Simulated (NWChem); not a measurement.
System meant: C2H2Cl2 cation, doublet; SMILES of the neutral closed-shell parent Cl/C=C/Cl

The following NWChem deck was run.

```
start job
memory heap 200 mb stack 900 mb global 1100 mb
charge 1
geometry units angstroms noautoz
  Cl     0.044459    -2.108729     0.000000
  C     -0.462934    -0.523900     0.000000
  C      0.462934     0.523900     0.000000
  Cl    -0.044459     2.108729     0.000000
  H     -1.536954    -0.346593     0.000000
  H      1.536954     0.346593     0.000000
end
basis spherical
  * library def2-svp
end
dft
  odft
  mult 3
  xc xpbe96 cpbe96
  iterations 150
  mulliken
end
task dft energy
```

End of the output:

```
 Summary of "ao basis" -> "" (spherical)
 ------------------------------------------------------------------------------
       Tag                 Description            Shells   Functions and Types
 ---------------- ------------------------------  ------  ---------------------
 *                          def2-svp                  on all atoms

  pbe96 is a nonlocal functional; adding pw91lda local functional.

                                 NWChem DFT Module
                                 -----------------

 Summary of "ao basis" -> "ao basis" (spherical)
 ------------------------------------------------------------------------------
       Tag                 Description            Shells   Functions and Types
 ---------------- ------------------------------  ------  ---------------------
 Cl                         def2-svp                 8       18   4s3p1d
 C                          def2-svp                 6       14   3s2p1d
 H                          def2-svp                 3        5   2s1p

 Summary of "ao basis" -> "ao basis" (spherical)
 ------------------------------------------------------------------------------
       Tag                 Description            Shells   Functions and Types
 ---------------- ------------------------------  ------  ---------------------
 Cl                         def2-svp                 8       18   4s3p1d
 C                          def2-svp                 6       14   3s2p1d
 H                          def2-svp                 3        5   2s1p

      Symmetry analysis of basis
      --------------------------

        ag         27
        au         10
        bg         10
        bu         27

  number of electrons :                   47
  multiplicity        :                    3
 ------------------------------------------------------------------------
  no. of electrons and multiplicity not compatible                  47
 ------------------------------------------------------------------------
 ------------------------------------------------------------------------
  current input line :
    22: task dft energy
 ------------------------------------------------------------------------
 ------------------------------------------------------------------------
 There is an error in the input file
 ------------------------------------------------------------------------
 For more information see the NWChem manual at https://nwchemgit.github.io

0: no. of electrons and multiplicity not compatible:Received an Error in Communication
```

Question: What is wrong, and how is it mended?

Answer: The program refused the input. Cause: the multiplicity doesn't fit the number of electrons (an even count wants an odd multiplicity, and the reverse). This input runs:
```
start job
memory heap 200 mb stack 900 mb global 1100 mb
charge 1
geometry units angstroms noautoz
  Cl     0.044459    -2.108729     0.000000
  C     -0.462934    -0.523900     0.000000
  C      0.462934     0.523900     0.000000
  Cl    -0.044459     2.108729     0.000000
  H     -1.536954    -0.346593     0.000000
  H      1.536954     0.346593     0.000000
end
basis spherical
  * library def2-svp
end
dft
  odft
  mult 2
  xc xpbe96 cpbe96
  iterations 150
  mulliken
end
task dft energy
```
It converges to -996.62666 Ha (PBE/def2-SVP, spin-unrestricted).
